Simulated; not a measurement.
# HF/STO-3G run of C2H7B (SMILES BCC)

Aim: the electronic atomisation energy of C2H7B at HF/STO-3G, from 4 runs. 

Program for the calculation: unnamed code.

47 further runs of the same task are left out: 47 set aside as unsound or not needed. Runs told in other sessions of the task aren't counted.

## (1) The system as given

The species is C2H7B (10 atoms), meant as a singlet with charge 0. As SMILES, `BCC`. The shape is that of a PBE0-D4/def2-TZVP optimisation.

Bond lengths: B1–C2 1.551 Å, C2–C3 1.522 Å, B1–H4 1.200 Å, B1–H5 1.199 Å, C2–H6 1.102 Å, C2–H7 1.102 Å, C3–H8 1.093 Å, C3–H9 1.093 Å, C3–H10 1.093 Å. Some angles: B1–C2–C3 118.3°, B1–C2–H6 106.6°, B1–C2–H7 106.4°, C3–C2–H6 111.1°, C3–C2–H7 111.1°, C2–B1–H4 122.2°, C2–B1–H5 119.5°, C2–C3–H8 112.2°, C2–C3–H9 111.1°, C2–C3–H10 111.1°.

## (2) A single-point energy at HF/STO-3G

Contents of run.yaml:

```yaml
crystal:
  periodic: [false, false, false]
  atoms:
    - {symbol: B, position_ang: [-0.923200, 0.854800, -0.729500]}
    - {symbol: C, position_ang: [0.421700, 0.293700, -0.199000]}
    - {symbol: C, position_ang: [0.384700, -0.913600, 0.727600]}
    - {symbol: H, position_ang: [-1.979600, 0.366600, -0.436300]}
    - {symbol: H, position_ang: [-0.919600, 1.807100, -1.458300]}
    - {symbol: H, position_ang: [0.950700, 1.138100, 0.271400]}
    - {symbol: H, position_ang: [1.046800, 0.094100, -1.084500]}
    - {symbol: H, position_ang: [1.384300, -1.226700, 1.039300]}
    - {symbol: H, position_ang: [-0.190300, -0.697600, 1.631400]}
    - {symbol: H, position_ang: [-0.092300, -1.767800, 0.240900]}
basis:
  gaussian:
    orbitals: STO-3G
hamiltonian:
  xc: hf
accuracy: high
output: {orbitals: {seedname: orbitals}}
```

Command:

```bash
$ dft run run.yaml --threads 1 --pin off --max-ram 2610MiB --events-out events.jsonl --progress --plain --runs-dir runs
```

Log:

```text
Warning: RAYON_NUM_THREADS=1 ignored (pool sized by the plan → 1); use --threads N
Functional definition: HF
  name "HF"
  exchange = exact_x
  correlation = 0
421 factors; integrals over basis functions are off by at most 2.9e-8 eV
mean field evaluation 1: about -2808.3885 eV, gradient 1.4e1 eV
mean field evaluation 2: about -2808.5221 eV, gradient 1.4e1 eV
mean field evaluation 4: about -2809.3570 eV, gradient 3.4e-1 eV
mean field evaluation 8: about -2809.3568 eV, gradient 8.8e-7 eV
mean field -2809.35678000 eV, -103.2419574145 hartree, gradient 7.3e-8 eV, S^2 0.000000; 0 other end points of the search recorded, 0 dependent functions left out
reference -2809.35678000 eV, -103.2419574145 hartree; 12, 12 occupied and 10, 10 virtual orbitals, 421 factors
Total energy: -2809.35678000 eV, -103.2419574145 hartree
```

Wall time 0.16 s (1 thread of Arm Neoverse V1, shared host).

## (3) The B atom, same level

Contents of job.yaml:

```yaml
crystal:
  periodic: [false, false, false]
  atoms:
    - {symbol: B, position_ang: [0.000000, 0.000000, 0.000000]}
basis:
  gaussian: {orbitals: STO-3G}
magnetization: {spin_polarized: true, initial_magnetization: 1}
hamiltonian: {xc: hf}
accuracy: high
```

Run the same way, it converges to -24.14899 Eh (log not shown).

## (4) The C atom at the same level

Contents of molecule.yaml:

```yaml
crystal:
  periodic: [false, false, false]
  atoms:
    - symbol: C
      position_ang: [0.000000, 0.000000, 0.000000]
basis:
  gaussian:
    orbitals: STO-3G
magnetization:
  spin_polarized: true
  initial_magnetization: 2
hamiltonian:
  xc: hf
accuracy: high
```

Run the same way, it converges to -37.19839 Eh (log not shown).

## (5) The H atom, same level

Contents of input.yaml:

```yaml
crystal:
  periodic: [false, false, false]
  atoms:
    - {symbol: H, position_ang: [0.000000, 0.000000, 0.000000]}
basis:
  gaussian:
    orbitals: STO-3G
hamiltonian:
  xc: hf
accuracy: high
magnetization:
  spin_polarized: true
  initial_magnetization: 1
```

Run the same way, it converges to -0.46658 Eh (log not shown).

## (6) Summary of results

Level: HF/STO-3G.

| quantity | value |
| --- | --- |
| molecule: total energy | -103.24196 Eh |
| molecule: HOMO energy | -11.07 eV |
| molecule: LUMO energy | 7.00 eV |
| molecule: HOMO–LUMO gap | 18.07 eV |
| B atom: total energy | -24.14899 Eh |
| B atom: ⟨S²⟩ | 0.750 |
| C atom: total energy | -37.19839 Eh |
| C atom: ⟨S²⟩ | 2.000 |
| H atom: total energy | -0.46658 Eh |
| H atom: ⟨S²⟩ | 0.750 |
| electronic atomisation energy | 38.915 eV |

Taking the molecule apart into free atoms costs 38.92 eV (897 kcal/mol), before zero-point energy and without spin-orbit coupling. Hartree–Fock lacks the correlation of the bonding pairs, which as a rule makes this value much too low; in minimal bases other errors can mask that. In a minimal basis such a difference can be off by several eV, whatever the method.
